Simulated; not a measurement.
**Alloy of InAs and InSb (44 of 64 As sites exchanged), 128 atoms**

Wanted: the relaxed alloy cell and its gap (PBEsol).

All numbers are computed with an electronic-structure code (PAW, plane waves).

1 further run of the same task is left out (it didn't finish).

## 1. The system as built

128 atoms (64 In, 44 Sb, 20 As); a = 18.062 Å, b = 18.062 Å, c = 18.062 Å, α = 60.00°, β = 60.00°, γ = 60.00°. All atoms were shaken off their sites by about 0.02 Å along each axis; atoms next to an added one may be pushed further to make room.

The runs, in order: (2) PBEsol cell relaxation at the single k point (½, ½, ½), on 1 × NVIDIA GB300 Max-Q with 8 threads of Arm Neoverse-V2.

## 2. PBEsol relaxation of the cell and the positions

in.yaml reads:

```yaml
crystal:
  lattice:
    - [0.000000, 12.771867, 12.771867]
    - [12.771867, 0.000000, 12.771867]
    - [12.771867, 12.771867, 0.000000]
  atoms:
    - { symbol: In, position: [0.000605, 0.999143, 0.000966] }
    - { symbol: In, position: [0.499090, 0.001228, 0.999230] }
    - { symbol: In, position: [0.000342, 0.500627, 0.999751] }
    - { symbol: In, position: [0.997744, 0.000261, 0.498986] }
    - { symbol: In, position: [0.250636, 0.249895, 0.250369] }
    - { symbol: In, position: [0.498975, 0.500465, 0.001674] }
    - { symbol: In, position: [0.501993, 0.000107, 0.499661] }
    - { symbol: In, position: [0.747980, 0.249757, 0.251453] }
    - { symbol: In, position: [0.999845, 0.500363, 0.502020] }
    - { symbol: In, position: [0.250143, 0.750585, 0.248786] }
    - { symbol: In, position: [0.251513, 0.249848, 0.747561] }
    - { symbol: In, position: [0.500669, 0.498173, 0.499592] }
    - { symbol: In, position: [0.750758, 0.749173, 0.251706] }
    - { symbol: In, position: [0.750958, 0.252649, 0.749430] }
    - { symbol: In, position: [0.250599, 0.748827, 0.750580] }
    - { symbol: In, position: [0.750626, 0.749832, 0.751263] }
    - { symbol: In, position: [0.000072, 0.000298, 0.250665] }
    - { symbol: In, position: [0.251818, 0.250877, 0.998181] }
    - { symbol: In, position: [0.500743, 0.001458, 0.248449] }
    - { symbol: In, position: [0.750368, 0.250679, 0.999691] }
    - { symbol: In, position: [0.999657, 0.499378, 0.249646] }
    - { symbol: In, position: [0.251289, 0.751612, 0.997713] }
    - { symbol: In, position: [0.000981, 0.001628, 0.746439] }
    - { symbol: In, position: [0.251588, 0.248614, 0.499358] }
    - { symbol: In, position: [0.501030, 0.502883, 0.247752] }
    - { symbol: In, position: [0.752315, 0.749829, 0.000294] }
    - { symbol: In, position: [0.499955, 0.000378, 0.749947] }
    - { symbol: In, position: [0.747023, 0.251184, 0.499725] }
    - { symbol: In, position: [0.997551, 0.499346, 0.752346] }
    - { symbol: In, position: [0.249641, 0.748385, 0.501429] }
    - { symbol: In, position: [0.499325, 0.502524, 0.750390] }
    - { symbol: In, position: [0.749992, 0.749706, 0.500274] }
    - { symbol: In, position: [0.998760, 0.250105, 0.001028] }
    - { symbol: In, position: [0.250925, 0.998989, 0.248940] }
    - { symbol: In, position: [0.500011, 0.247509, 0.003875] }
    - { symbol: In, position: [0.749605, 0.998792, 0.250368] }
    - { symbol: In, position: [0.003320, 0.748150, 0.998542] }
    - { symbol: In, position: [0.998723, 0.251513, 0.499399] }
    - { symbol: In, position: [0.252868, 0.498740, 0.249203] }
    - { symbol: In, position: [0.499031, 0.749404, 0.999412] }
    - { symbol: In, position: [0.250566, 0.999954, 0.750641] }
    - { symbol: In, position: [0.499145, 0.250621, 0.500929] }
    - { symbol: In, position: [0.748184, 0.504387, 0.249372] }
    - { symbol: In, position: [0.749939, 0.999446, 0.749528] }
    - { symbol: In, position: [0.001628, 0.749411, 0.498893] }
    - { symbol: In, position: [0.250214, 0.500586, 0.751303] }
    - { symbol: In, position: [0.501078, 0.749762, 0.500970] }
    - { symbol: In, position: [0.750747, 0.500695, 0.748665] }
    - { symbol: In, position: [0.249794, 0.998701, 0.000846] }
    - { symbol: In, position: [0.751112, 0.998505, 0.000158] }
    - { symbol: In, position: [0.001127, 0.250932, 0.249234] }
    - { symbol: In, position: [0.249837, 0.500736, 0.000322] }
    - { symbol: In, position: [0.252924, 0.997607, 0.499602] }
    - { symbol: In, position: [0.502283, 0.248350, 0.249520] }
    - { symbol: In, position: [0.748162, 0.499694, 0.001192] }
    - { symbol: In, position: [0.750137, 0.999266, 0.499931] }
    - { symbol: In, position: [0.000195, 0.752232, 0.249146] }
    - { symbol: In, position: [0.000957, 0.250580, 0.750971] }
    - { symbol: In, position: [0.247673, 0.498978, 0.501830] }
    - { symbol: In, position: [0.499789, 0.748792, 0.250245] }
    - { symbol: In, position: [0.499689, 0.249215, 0.750296] }
    - { symbol: In, position: [0.750266, 0.499934, 0.500401] }
    - { symbol: In, position: [0.999857, 0.750599, 0.749025] }
    - { symbol: In, position: [0.501051, 0.751296, 0.748611] }
    - { symbol: Sb, position: [0.061640, 0.061156, 0.063849] }
    - { symbol: Sb, position: [0.059511, 0.066287, 0.562106] }
    - { symbol: Sb, position: [0.561676, 0.563373, 0.063078] }
    - { symbol: Sb, position: [0.810893, 0.312805, 0.311981] }
    - { symbol: Sb, position: [0.064052, 0.561943, 0.560751] }
    - { symbol: Sb, position: [0.562359, 0.563266, 0.561814] }
    - { symbol: Sb, position: [0.814180, 0.811237, 0.312348] }
    - { symbol: Sb, position: [0.811470, 0.313099, 0.814306] }
    - { symbol: Sb, position: [0.812004, 0.814093, 0.812041] }
    - { symbol: Sb, position: [0.062568, 0.063905, 0.310835] }
    - { symbol: Sb, position: [0.312192, 0.312056, 0.063697] }
    - { symbol: Sb, position: [0.561230, 0.065652, 0.312561] }
    - { symbol: Sb, position: [0.811767, 0.314854, 0.060523] }
    - { symbol: Sb, position: [0.062192, 0.564418, 0.312463] }
    - { symbol: Sb, position: [0.313690, 0.812157, 0.061313] }
    - { symbol: Sb, position: [0.062072, 0.062299, 0.813150] }
    - { symbol: Sb, position: [0.314303, 0.312453, 0.560079] }
    - { symbol: Sb, position: [0.563731, 0.559889, 0.312130] }
    - { symbol: Sb, position: [0.808767, 0.813622, 0.063117] }
    - { symbol: Sb, position: [0.562175, 0.064313, 0.811968] }
    - { symbol: Sb, position: [0.814323, 0.313410, 0.560008] }
    - { symbol: Sb, position: [0.062723, 0.564651, 0.812244] }
    - { symbol: Sb, position: [0.563620, 0.561431, 0.811962] }
    - { symbol: Sb, position: [0.812735, 0.814908, 0.560260] }
    - { symbol: Sb, position: [0.063569, 0.313712, 0.060565] }
    - { symbol: Sb, position: [0.313022, 0.062344, 0.310860] }
    - { symbol: Sb, position: [0.562701, 0.312780, 0.062324] }
    - { symbol: Sb, position: [0.062528, 0.812150, 0.061991] }
    - { symbol: Sb, position: [0.312914, 0.562995, 0.312025] }
    - { symbol: Sb, position: [0.563709, 0.809714, 0.063231] }
    - { symbol: Sb, position: [0.563359, 0.314256, 0.561745] }
    - { symbol: Sb, position: [0.312131, 0.560751, 0.812026] }
    - { symbol: Sb, position: [0.813256, 0.561968, 0.811919] }
    - { symbol: Sb, position: [0.310257, 0.060217, 0.065022] }
    - { symbol: Sb, position: [0.810379, 0.064165, 0.062610] }
    - { symbol: Sb, position: [0.059910, 0.313411, 0.312507] }
    - { symbol: Sb, position: [0.310713, 0.563485, 0.063464] }
    - { symbol: Sb, position: [0.564249, 0.310083, 0.312523] }
    - { symbol: Sb, position: [0.811775, 0.564010, 0.064610] }
    - { symbol: Sb, position: [0.059592, 0.813236, 0.313165] }
    - { symbol: Sb, position: [0.062154, 0.309645, 0.813103] }
    - { symbol: Sb, position: [0.311661, 0.559658, 0.564360] }
    - { symbol: Sb, position: [0.814600, 0.559233, 0.562186] }
    - { symbol: Sb, position: [0.065271, 0.810890, 0.812852] }
    - { symbol: As, position: [0.561173, 0.063234, 0.063439] }
    - { symbol: As, position: [0.063543, 0.563883, 0.060944] }
    - { symbol: As, position: [0.311243, 0.314903, 0.312865] }
    - { symbol: As, position: [0.562442, 0.060423, 0.562387] }
    - { symbol: As, position: [0.312017, 0.813579, 0.313246] }
    - { symbol: As, position: [0.312991, 0.311929, 0.812122] }
    - { symbol: As, position: [0.313319, 0.811861, 0.812670] }
    - { symbol: As, position: [0.313423, 0.810823, 0.561214] }
    - { symbol: As, position: [0.810160, 0.061091, 0.314101] }
    - { symbol: As, position: [0.063575, 0.310648, 0.563109] }
    - { symbol: As, position: [0.314943, 0.060816, 0.810594] }
    - { symbol: As, position: [0.810924, 0.564443, 0.312353] }
    - { symbol: As, position: [0.813304, 0.061956, 0.812388] }
    - { symbol: As, position: [0.060901, 0.813387, 0.562382] }
    - { symbol: As, position: [0.561148, 0.814065, 0.562829] }
    - { symbol: As, position: [0.311525, 0.061990, 0.562095] }
    - { symbol: As, position: [0.811151, 0.063627, 0.561772] }
    - { symbol: As, position: [0.562826, 0.811899, 0.313324] }
    - { symbol: As, position: [0.561689, 0.314237, 0.811642] }
    - { symbol: As, position: [0.563070, 0.810487, 0.813149] }
kpoints:
  mp_grid: { grid: [1, 1, 1], shift: [0.5, 0.5, 0.5] }
hamiltonian:
  xc: pbesol
scf:
  occupations: { method: fermi_dirac, width: 0.01 }
relax:
  f_tol: 0.03
  max_steps: 80
  escape_saddle: false
  adjacent_minimum: "off"
  cell: { fix: [shape] }
output:
  forces: true
  eigenvalues: true
  populations: true
```

Run with:

```bash
$ dft run in.yaml --threads 8 --pin off --max-ram 118750MiB --runs-dir r --events-out ev --progress --plain --backend cuda --devices 0,
```

From the report of the run (the log itself wasn't saved):

```tsv
item	value
plane waves	81451
k points	1
bands	1076
electrons	1792
SCF iterations of the last step	5
free energy (eV)	-731855.0953
E at zero smearing (eV)	-731855.0953
Fermi energy (eV)	7.365
largest force (eV/Å)	0.020 on atom 27
pressure (GPa)	-0.02
```

Run time: 25 s. Hardware: 1 × NVIDIA GB300 Max-Q with 8 threads of Arm Neoverse-V2, shared host; peak host memory 3.7 GiB.

Step by step (solves on a freshly chosen basis count as rows, and their energies jump a little):

```tsv
accepted step	energy change (eV)	largest force component (eV/Å)	SCF cycles	pressure (GPa)
1	0.000	1.205	10	0.35
2	-3.505	0.467	8	-0.43
3	-4.077	0.092	7	0.10
4	-4.096	0.018	7	-0.02
5	-4.094	0.018	5	-0.02
```

Largest shifts, less the median shift:

```tsv
atom	shift (Å)	dx	dy	dz
In14	0.207	-0.024	-0.039	-0.202
In60	0.198	0.197	0.006	0.017
In23	0.195	0.139	-0.054	-0.126
In16	0.190	0.095	-0.150	-0.067
In54	0.187	0.098	-0.099	-0.125
In28	0.184	-0.098	0.148	-0.048
In49	0.184	-0.099	-0.093	0.123
In15	0.183	-0.004	-0.022	0.182
```

|  | before | after | change |
| --- | --- | --- | --- |
| a (Å) | 18.062 | 18.056 | -0.03 % |
| b (Å) | 18.062 | 18.056 | -0.03 % |
| c (Å) | 18.062 | 18.056 | -0.03 % |
| volume (Å³/atom) | 32.552 | 32.519 | -0.10 % |

Bond lengths by pair after relaxation (within a distance cut, which drops stretched bonds):

```tsv
pair	count	mean (Å)	spread (Å)	least	most
As–In	80	2.672	0.016	2.631	2.711
In–Sb	176	2.809	0.017	2.771	2.853
```

Top filled level 7.058 eV, lowest empty level 7.670 eV: 0.61 eV apart at the single k point (½, ½, ½).

## 3. Outcome

| level | time | top filled to lowest empty (eV) |
| --- | --- | --- |
| PBEsol, relaxation | 25 s (GPU) | 0.61 |

```
     quantity                                                                         value
   relaxation                                              5 recorded steps, 4.09 eV gained
largest shift                                                                 0.21 Å (In14)
 relaxed cell  a = 18.056 Å, b = 18.056 Å, c = 18.056 Å, α = 60.00°, β = 60.00°, γ = 60.00°
   mean bonds                                                    As–In 2.672, In–Sb 2.809 Å
```

The relaxation lowers the energy by 4.09 eV; the largest shift is 0.21 Å (In14), while the volume changes by -0.1 %. Part of this undoes the random shake of the start. The mean lengths of the listed bonds run from As–In 2.67 Å to In–Sb 2.81 Å. Spin–orbit coupling is left out, which matters for the band edges of the heavier elements here. With one k point the spacing samples only the states that fold onto it, so it can exceed the gap over the zone.
